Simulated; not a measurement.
# NBrO (nitrosyl bromide): HSE06/def2-TZVP

Aim: the electronic atomisation energy of NBrO (nitrosyl bromide) at HSE06/def2-TZVP, from 4 runs. 

Program for the calculation: unnamed code.

48 further runs of the same task are left out: 48 set aside as unsound or not needed.

### 1 The system as given

NBrO has 3 atoms, charge 0, and is taken as a singlet. SMILES: `O=NBr`. The shape is that of a PBE0-D4/def2-TZVP optimisation.

Bond lengths: O1–N2 1.126 Å, N2–Br3 2.117 Å. Angles: O1–N2–Br3 114.9°.

### 2 The energy at HSE06/def2-TZVP

in.yaml

```yaml
basis:
  gaussian:
    orbitals: def2-TZVP
crystal:
  periodic: [false, false, false]
  atoms:
    - {symbol: O, position_ang: [0.941780, -0.646800, 0.448530]}
    - {symbol: "N", position_ang: [-0.044940, -0.636480, -0.092930]}
    - {symbol: Br, position_ang: [-0.896840, 1.283280, -0.355590]}
hamiltonian:
  xc: hse06
accuracy: high
output: {orbitals: {seedname: orbitals}}
```

Run with:

```
$ dft run in.yaml --threads 1 --pin off --max-ram 3480MiB --events-out events.jsonl --progress --plain --runs-dir runs
```

Log:

```text
Warning: RAYON_NUM_THREADS=1 ignored (pool sized by the plan → 1); use --threads N
Functional definition: HSE06
  name "HSE06"
  parameter a = 0.25
  parameter omega = 0.11/bohr
  exchange = pbe_x - a*pbe_x_sr(omega) + a*exact_x_sr(omega)
  correlation = pbe_c
1633 factors; integrals over basis functions are off by at most 4.8e-9 eV
72 factors; integrals over basis functions are off by at most 2.1e-9 eV
mean field evaluation 1: about -73569.8051 eV, gradient 2.1e1 eV
mean field evaluation 2: about -73568.1091 eV, gradient 3.9e1 eV
mean field evaluation 4: about -73570.3572 eV, gradient 5.9e0 eV
mean field evaluation 8: about -73570.5942 eV, gradient 7.5e-1 eV
mean field evaluation 16: about -73570.5960 eV, gradient 5.3e-5 eV
mean field -73570.59604054 eV, -2703.6695365487 hartree, gradient 5.7e-8 eV, S^2 0.000000; 0 other end points of the search recorded, 0 dependent functions left out
reference -73570.59604259 eV, -2703.6695366239 hartree; 25, 25 occupied and 85, 85 virtual orbitals, 1633 factors
Total energy: -73570.59604259 eV, -2703.6695366239 hartree
```

Wall time 7.8 s (1 thread of Arm Neoverse V1, shared host); peak memory 0.3 GiB.

### 3 The Br atom

job.yaml

```yaml
crystal:
  periodic: [false, false, false]
  atoms:
    - {symbol: Br, position_ang: [0.000000, 0.000000, 0.000000]}
basis:
  gaussian: {orbitals: def2-TZVP}
magnetization: {spin_polarized: true, initial_magnetization: 1}
hamiltonian: {xc: hse06}
accuracy: high
```

Run the same way, it converges to -2573.81629 Eh (log not shown).

### 4 The N atom, same level

molecule.yaml

```yaml
crystal:
  periodic: [false, false, false]
  atoms:
    - symbol: "N"
      position_ang: [0.000000, 0.000000, 0.000000]
basis:
  gaussian:
    orbitals: def2-TZVP
magnetization:
  spin_polarized: true
  initial_magnetization: 3
hamiltonian:
  xc: hse06
accuracy: high
```

Run the same way, it converges to -54.54099 Eh (log not shown).

### 5 The O atom at the same level

molecule.yaml

```yaml
basis:
  gaussian:
    orbitals: def2-TZVP
crystal:
  periodic: [false, false, false]
  atoms:
    - symbol: O
      position_ang: [0.000000, 0.000000, 0.000000]
magnetization:
  spin_polarized: true
  initial_magnetization: 2
hamiltonian:
  xc: hse06
accuracy: high
```

Run the same way, it converges to -75.01518 Eh (log not shown).

### 6 Outcome

At HSE06/def2-TZVP:

| quantity | value |
| --- | --- |
| molecule: total energy | -2703.66954 Eh |
| molecule: HOMO energy | -7.75 eV |
| molecule: LUMO energy | -4.09 eV |
| molecule: HOMO–LUMO gap | 3.66 eV |
| Br atom: total energy | -2573.81629 Eh |
| Br atom: ⟨S²⟩ | 0.753 |
| N atom: total energy | -54.54099 Eh |
| N atom: ⟨S²⟩ | 3.753 |
| O atom: total energy | -75.01518 Eh |
| O atom: ⟨S²⟩ | 2.004 |
| electronic atomisation energy | 8.084 eV |

In words: Taking the molecule apart into free atoms costs 8.08 eV (780 kJ/mol), before zero-point energy and without spin-orbit coupling.
